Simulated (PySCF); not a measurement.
# BeNH3 (+2), an ion with solvent molecules: interaction energy, part 2 of 2

PySCF 2.14.0. Atoms count from 0, parts from 1. Earlier steps stand in the parts before.

### Step 7. Coupled-cluster interaction energy: CCSD(T) and MP2, 1.47 Å

What the job is given:

```
{"job": {"kind": "intercc", "basis": "aug-cc-pVDZ", "basis_large": "aug-cc-pVTZ"}, "charge": 2, "multiplicity": 1, "parts": [{"atoms": "0-0", "charge": 2, "multiplicity": 1}, {"atoms": "1-4", "charge": 0, "multiplicity": 1}]}
Be     1.075409     0.225853    -0.678449
N      1.983991    -0.294001     0.353092
H      2.436049     0.441979     0.936614
H      1.529798    -0.927100     1.045569
H      2.782140    -0.852048    -0.018756
```

Level: CCSD(T)/aug-cc-pVDZ and MP2/aug-cc-pVTZ counterpoise interaction energy, frozen core, gas phase.

The program printed:

```text
part 1, own basis, geometry of the cluster: E = -13.6111594027 (as before)

part 2, own basis, geometry of the cluster: E = -56.2161080051 (as before)

part 1, own basis, relaxed alone: E = -13.6111594027 (as before)

part 2, own basis, relaxed alone: E = -56.2200760399 (as before)

cluster
final grid: 3984 points
cycle   1  E = -70.0805200293  dE = -1.775e-01  |g| = 2.300e-01  |ddm| = 3.660e+00
cycle   2  E = -70.0897751847  dE = -9.255e-03  |g| = 8.609e-02  |ddm| = 7.814e-01
cycle   3  E = -70.0912140865  dE = -1.439e-03  |g| = 2.011e-02  |ddm| = 1.545e-01
cycle   4  E = -70.0913226828  dE = -1.086e-04  |g| = 3.301e-03  |ddm| = 7.519e-02
cycle   5  E = -70.0913279466  dE = -5.264e-06  |g| = 6.020e-04  |ddm| = 1.373e-02
cycle   6  E = -70.0913281214  dE = -1.747e-07  |g| = 6.915e-05  |ddm| = 2.277e-03
cycle   7  E = -70.0913281253  dE = -3.925e-09  |g| = 1.604e-05  |ddm| = 3.599e-04
cycle   8  E = -70.0913281255  dE = -2.373e-10  |g| = 2.144e-06  |ddm| = 1.067e-04
converged SCF energy = -70.0913281255

part 1 in the basis of the cluster
final grid: 3984 points
cycle   1  E = -13.6111650730  dE = -5.674e-06  |g| = 5.296e-04  |ddm| = 8.000e-02
cycle   2  E = -13.6111650895  dE = -1.642e-08  |g| = 3.749e-05  |ddm| = 3.131e-03
cycle   3  E = -13.6111650896  dE = -1.062e-10  |g| = 1.256e-06  |ddm| = 1.788e-04
converged SCF energy = -13.6111650896

part 2 in the basis of the cluster
final grid: 3984 points
cycle   1  E = -56.2161626407  dE = -5.438e-05  |g| = 1.504e-03  |ddm| = 4.759e-01
cycle   2  E = -56.2161634504  dE = -8.097e-07  |g| = 2.013e-04  |ddm| = 7.466e-02
cycle   3  E = -56.2161634757  dE = -2.524e-08  |g| = 2.203e-05  |ddm| = 1.557e-02
cycle   4  E = -56.2161634761  dE = -3.910e-10  |g| = 5.597e-06  |ddm| = 1.607e-03
converged SCF energy = -56.2161634761

Interaction energy (kcal/mol)
  counterpoise     -161.264
  uncorrected      -167.903
  dispersion part     0.000
  deformation         1.218
  binding          -160.046

Decomposition of the uncorrected value (kcal/mol)
  electrostatic    -129.318
  Pauli              81.764
  orbital          -118.147
  dispersion          0.000
  correlation        -2.202

Charge of each part in the cluster: 1.956 0.044
part 1 in the basis of the cluster: E(HF) = -13.610820880  E2 = -0.002909308  E(CCSD corr) = -0.003052432  (T) = 0.000000000
part 2 in the basis of the cluster: E(HF) = -56.202468059  E2 = -0.203040359  E(CCSD corr) = -0.218127466  (T) = -0.005892775
cluster: E(HF) = -70.070710339  E2 = -0.196813688  E(CCSD corr) = -0.211793167  (T) = -0.004775650

Counterpoise interaction energy (kcal/mol)
  hf_small                -161.534
  mp2_small               -155.802
  ccsd_small              -155.644
  ccsdt_small             -154.943
  hf_large                -165.662
  mp2_large               -161.264
  scs_mp2_large           -160.902
  mp2_limit               -161.826
  ccsdt_less_mp2             0.858
  ccsdt_limit_estimate    -160.968
  bsse_mp2_large             6.639
```

Run time: 10 s. Hardware: 1 thread of Arm Neoverse V1, shared host; peak memory 0.38 GiB.

Contacts at this geometry (a selection, picked against the atoms' radii; other short pairs can be missing):

```csv
atoms,distance (Å),kind (by distance and angle),angle (°)
Be0···N1,1.47,bonding distance,–
Be0···H2,2.12,inside the van der Waals sum,–
Be0···H3,2.12,inside the van der Waals sum,–
Be0···H4,2.12,inside the van der Waals sum,–
```

Differences are taken before rounding.

```csv
method,interaction energy (kcal/mol),"from CCSD(T), limit estimate (kcal/mol)"
HF/aug-cc-pVDZ,-161.53,-0.57
MP2/aug-cc-pVDZ,-155.80,+5.17
CCSD/aug-cc-pVDZ,-155.64,+5.32
CCSD(T)/aug-cc-pVDZ,-154.94,+6.02
HF/aug-cc-pVTZ,-165.66,-4.69
MP2/aug-cc-pVTZ,-161.26,-0.30
SCS-MP2/aug-cc-pVTZ,-160.90,+0.07
"MP2, extrapolated",-161.83,-0.86
"CCSD(T), limit estimate",-160.97,0
```

These energies keep the parts at their geometry in the cluster; deforming them to it costs 1.22 kcal/mol (MP2).

In this run the core of Be (1s) is correlated, in a basis without core functions; only the other cores are frozen.

### Step 8. Coupled-cluster interaction energy: CCSD(T) and MP2, 2.45 Å

What the job is given:

```
{"job": {"kind": "intercc", "basis": "aug-cc-pVDZ", "basis_large": "aug-cc-pVTZ"}, "charge": 2, "multiplicity": 1, "parts": [{"atoms": "0-0", "charge": 2, "multiplicity": 1}, {"atoms": "1-4", "charge": 0, "multiplicity": 1}]}
Be     1.075409     0.225853    -0.678449
N      2.589712    -0.640570     1.040787
H      3.041770     0.095411     1.624309
H      2.135520    -1.273670     1.733264
H      3.387861    -1.198618     0.668939
```

Level: CCSD(T)/aug-cc-pVDZ and MP2/aug-cc-pVTZ counterpoise interaction energy, frozen core, gas phase.

The program printed:

```text
part 1, own basis, geometry of the cluster: E = -13.6111594027 (as before)

part 2, own basis, geometry of the cluster: E = -56.2161080051 (as before)

part 1, own basis, relaxed alone: E = -13.6111594027 (as before)

part 2, own basis, relaxed alone: E = -56.2200760399 (as before)

cluster
final grid: 3984 points
cycle   1  E = -69.9901600509  dE = -8.074e-02  |g| = 1.132e-01  |ddm| = 1.141e+00
cycle   2  E = -70.0023888047  dE = -1.223e-02  |g| = 6.067e-02  |ddm| = 3.940e-01
cycle   3  E = -70.0051453751  dE = -2.757e-03  |g| = 2.359e-02  |ddm| = 2.026e-01
cycle   4  E = -70.0057046505  dE = -5.593e-04  |g| = 1.140e-02  |ddm| = 1.041e-01
cycle   5  E = -70.0057670267  dE = -6.238e-05  |g| = 2.045e-03  |ddm| = 3.255e-02
cycle   6  E = -70.0057716576  dE = -4.631e-06  |g| = 3.965e-04  |ddm| = 1.039e-02
cycle   7  E = -70.0057718145  dE = -1.568e-07  |g| = 6.926e-05  |ddm| = 2.268e-03
cycle   8  E = -70.0057718185  dE = -4.076e-09  |g| = 1.794e-05  |ddm| = 3.196e-04
cycle   9  E = -70.0057718187  dE = -1.744e-10  |g| = 2.933e-06  |ddm| = 6.857e-05
converged SCF energy = -70.0057718187

part 1 in the basis of the cluster
final grid: 3984 points
cycle   1  E = -13.6111623217  dE = -2.921e-06  |g| = 2.928e-04  |ddm| = 4.066e-02
cycle   2  E = -13.6111623275  dE = -5.773e-09  |g| = 1.794e-05  |ddm| = 1.420e-03
cycle   3  E = -13.6111623275  dE = -2.663e-11  |g| = 6.848e-07  |ddm| = 6.926e-05
converged SCF energy = -13.6111623275

part 2 in the basis of the cluster
final grid: 3984 points
cycle   1  E = -56.2161358123  dE = -2.852e-05  |g| = 1.053e-03  |ddm| = 1.638e-01
cycle   2  E = -56.2161363644  dE = -5.520e-07  |g| = 1.657e-04  |ddm| = 2.349e-02
cycle   3  E = -56.2161363832  dE = -1.879e-08  |g| = 1.637e-05  |ddm| = 5.408e-03
cycle   4  E = -56.2161363834  dE = -2.166e-10  |g| = 3.894e-06  |ddm| = 6.578e-04
converged SCF energy = -56.2161363834

Interaction energy (kcal/mol)
  counterpoise     -116.687
  uncorrected      -118.881
  dispersion part     0.000
  deformation         1.218
  binding          -115.469

Decomposition of the uncorrected value (kcal/mol)
  electrostatic     -53.763
  Pauli               2.213
  orbital           -60.464
  dispersion          0.000
  correlation        -6.868

Charge of each part in the cluster: 1.914 0.086
part 1 in the basis of the cluster: E(HF) = -13.610808009  E2 = -0.000413343  E(CCSD corr) = -0.000397838  (T) = 0.000000000
part 2 in the basis of the cluster: E(HF) = -56.202268114  E2 = -0.202393903  E(CCSD corr) = -0.217541409  (T) = -0.005827908
cluster: E(HF) = -69.991304458  E2 = -0.210986520  E(CCSD corr) = -0.227298027  (T) = -0.006981121

Counterpoise interaction energy (kcal/mol)
  hf_small                -111.840
  mp2_small               -116.972
  ccsd_small              -117.713
  ccsdt_small             -118.436
  hf_large                -111.994
  mp2_large               -116.687
  scs_mp2_large           -117.552
  mp2_limit               -116.502
  ccsdt_less_mp2            -1.464
  ccsdt_limit_estimate    -117.966
  bsse_mp2_large             2.194
```

Run time: 10 s. Hardware: 1 thread of Arm Neoverse V1, shared host; peak memory 0.38 GiB.

Contacts at this geometry (a selection, picked against the atoms' radii; other short pairs can be missing):

```csv
atoms,distance (Å),kind (by distance and angle),angle (°)
Be0···N1,2.45,inside the van der Waals sum,–
```

Differences are taken before rounding.

```csv
method,interaction energy (kcal/mol),"from CCSD(T), limit estimate (kcal/mol)"
HF/aug-cc-pVDZ,-111.84,+6.13
MP2/aug-cc-pVDZ,-116.97,+0.99
CCSD/aug-cc-pVDZ,-117.71,+0.25
CCSD(T)/aug-cc-pVDZ,-118.44,-0.47
HF/aug-cc-pVTZ,-111.99,+5.97
MP2/aug-cc-pVTZ,-116.69,+1.28
SCS-MP2/aug-cc-pVTZ,-117.55,+0.41
"MP2, extrapolated",-116.50,+1.46
"CCSD(T), limit estimate",-117.97,0
```

These energies keep the parts at their geometry in the cluster; deforming them to it costs 1.22 kcal/mol (MP2).

In this run the core of Be (1s) is correlated, in a basis without core functions; only the other cores are frozen.

### Step 9. Coupled-cluster interaction energy: CCSD(T) and MP2, 3.27 Å

What the job is given:

```
{"job": {"kind": "intercc", "basis": "aug-cc-pVDZ", "basis_large": "aug-cc-pVTZ"}, "charge": 2, "multiplicity": 1, "parts": [{"atoms": "0-0", "charge": 2, "multiplicity": 1}, {"atoms": "1-4", "charge": 0, "multiplicity": 1}]}
Be     1.075409     0.225853    -0.678449
N      3.094479    -0.929377     1.613865
H      3.546538    -0.193397     2.197387
H      2.640287    -1.562477     2.306342
H      3.892628    -1.487425     1.242017
```

Level: CCSD(T)/aug-cc-pVDZ and MP2/aug-cc-pVTZ counterpoise interaction energy, frozen core, gas phase.

The program printed:

```text
part 1, own basis, geometry of the cluster: E = -13.6111594027 (as before)

part 2, own basis, geometry of the cluster: E = -56.2161080051 (as before)

part 1, own basis, relaxed alone: E = -13.6111594027 (as before)

part 2, own basis, relaxed alone: E = -56.2200760399 (as before)

cluster
final grid: 3984 points
cycle   1  E = -69.9096215367  dE = -3.598e-02  |g| = 7.899e-02  |ddm| = 6.406e-01
cycle   2  E = -69.9227291847  dE = -1.311e-02  |g| = 7.025e-02  |ddm| = 4.388e-01
cycle   3  E = -69.9258140879  dE = -3.085e-03  |g| = 3.842e-02  |ddm| = 1.546e-01
cycle   4  E = -69.9281478697  dE = -2.334e-03  |g| = 1.820e-02  |ddm| = 2.640e-01
cycle   5  E = -69.9282709603  dE = -1.231e-04  |g| = 3.178e-03  |ddm| = 4.393e-02
cycle   6  E = -69.9282807872  dE = -9.827e-06  |g| = 9.275e-04  |ddm| = 1.472e-02
cycle   7  E = -69.9282811915  dE = -4.043e-07  |g| = 1.424e-04  |ddm| = 3.362e-03
cycle   8  E = -69.9282812082  dE = -1.668e-08  |g| = 3.684e-05  |ddm| = 7.720e-04
cycle   9  E = -69.9282812102  dE = -2.046e-09  |g| = 7.130e-06  |ddm| = 2.542e-04
cycle  10  E = -69.9282812102  dE = -2.771e-11  |g| = 6.659e-07  |ddm| = 2.514e-05
converged SCF energy = -69.9282812102

part 1 in the basis of the cluster
final grid: 3984 points
cycle   1  E = -13.6111598013  dE = -4.002e-07  |g| = 7.197e-05  |ddm| = 1.143e-02
cycle   2  E = -13.6111598017  dE = -4.032e-10  |g| = 3.097e-06  |ddm| = 3.482e-04
converged SCF energy = -13.6111598017

part 2 in the basis of the cluster
final grid: 3984 points
cycle   1  E = -56.2161234042  dE = -1.664e-05  |g| = 8.000e-04  |ddm| = 1.053e-01
cycle   2  E = -56.2161237704  dE = -3.663e-07  |g| = 1.371e-04  |ddm| = 1.628e-02
cycle   3  E = -56.2161237847  dE = -1.429e-08  |g| = 1.417e-05  |ddm| = 3.762e-03
cycle   4  E = -56.2161237849  dE = -1.601e-10  |g| = 2.694e-06  |ddm| = 3.324e-04
converged SCF energy = -56.2161237849

Interaction energy (kcal/mol)
  counterpoise      -78.841
  uncorrected       -79.542
  dispersion part     0.000
  deformation         1.218
  binding           -77.623

Decomposition of the uncorrected value (kcal/mol)
  electrostatic     -29.220
  Pauli               0.116
  orbital           -34.285
  dispersion          0.000
  correlation       -16.154

Charge of each part in the cluster: 1.860 0.140
part 1 in the basis of the cluster: E(HF) = -13.610804131  E2 = -0.000349224  E(CCSD corr) = -0.000334155  (T) = 0.000000000
part 2 in the basis of the cluster: E(HF) = -56.202052310  E2 = -0.202051314  E(CCSD corr) = -0.217231443  (T) = -0.005781593
cluster: E(HF) = -69.913770912  E2 = -0.228210365  E(CCSD corr) = -0.251289046  (T) = -0.018726861

Counterpoise interaction energy (kcal/mol)
  hf_small                 -63.325
  mp2_small                -79.521
  ccsd_small               -84.487
  ccsdt_small              -92.610
  hf_large                 -63.377
  mp2_large                -78.841
  scs_mp2_large            -80.738
  mp2_limit                -78.534
  ccsdt_less_mp2           -13.089
  ccsdt_limit_estimate     -91.623
  bsse_mp2_large             0.701
```

It took 11 s on 1 thread of Arm Neoverse V1, shared host; peak memory 0.38 GiB.

Contacts at this geometry (a selection, picked against the atoms' radii; other short pairs can be missing):

```csv
atoms,distance (Å),kind (by distance and angle),angle (°)
Be0···N1,3.27,inside the van der Waals sum,–
```

Differences are taken before rounding.

```csv
method,interaction energy (kcal/mol),"from CCSD(T), limit estimate (kcal/mol)"
HF/aug-cc-pVDZ,-63.32,+28.30
MP2/aug-cc-pVDZ,-79.52,+12.10
CCSD/aug-cc-pVDZ,-84.49,+7.14
CCSD(T)/aug-cc-pVDZ,-92.61,-0.99
HF/aug-cc-pVTZ,-63.38,+28.25
MP2/aug-cc-pVTZ,-78.84,+12.78
SCS-MP2/aug-cc-pVTZ,-80.74,+10.88
"MP2, extrapolated",-78.53,+13.09
"CCSD(T), limit estimate",-91.62,0
```

These energies keep the parts at their geometry in the cluster; deforming them to it costs 1.22 kcal/mol (MP2).

In this run the core of Be (1s) is correlated, in a basis without core functions; only the other cores are frozen.

### Step 10. The curve

Counterpoise interaction energies (kcal/mol):

```csv
Be0···N1 (Å),HF,MP2 limit,CCSD(T) estimate,time
1.47,-165.7,-161.8,-161.0,10 s
1.55,-170.2,-166.7,-165.9,10 s
1.63,-170.7,-167.6,-167.0,11 s
1.80,-164.2,-162.2,-161.9,10 s
2.04,-145.8,-146.1,-146.3,10 s
2.45,-112.0,-116.5,-118.0,10 s
3.27,-63.38,-78.53,-91.62,11 s
```

### Step 11. Summary of results

The summary covers parts 1 to 2.

| quantity | value |
| --- | --- |
| point group | C3v |
| rotational constants (main isotopes) | 185.24, 26.55, 26.55 GHz |
| CCSD(T) estimate at 1.47 Å | -161.0 kcal/mol |
| CCSD(T) estimate at 1.55 Å | -165.9 kcal/mol |
| CCSD(T) estimate at 1.63 Å | -167.0 kcal/mol |
| CCSD(T) estimate at 1.80 Å | -161.9 kcal/mol |
| CCSD(T) estimate at 2.04 Å | -146.3 kcal/mol |
| CCSD(T) estimate at 2.45 Å | -118.0 kcal/mol |
| CCSD(T) estimate at 3.27 Å | -91.62 kcal/mol |

The optimisation took 4 steps and gained 0.146 eV; among the close pairs (by a distance rule), Be0–N1 changed most, from 1.573 to 1.633 Å. At 3.27 Å a test (T1, the size of the triples or of CCSD(T) less MP2, charge moved between the parts) flags the run, so its CCSD(T) estimate is not taken as a benchmark. Along the rigid scan the CCSD(T) estimate is lowest at 1.63 Å (-167.0 kcal/mol), where MP2 at the limit misses it by -0.61 and Hartree-Fock by -3.68. Tight-binding geometries are rough for metal atoms; that holds for every run here that uses one unrelaxed.
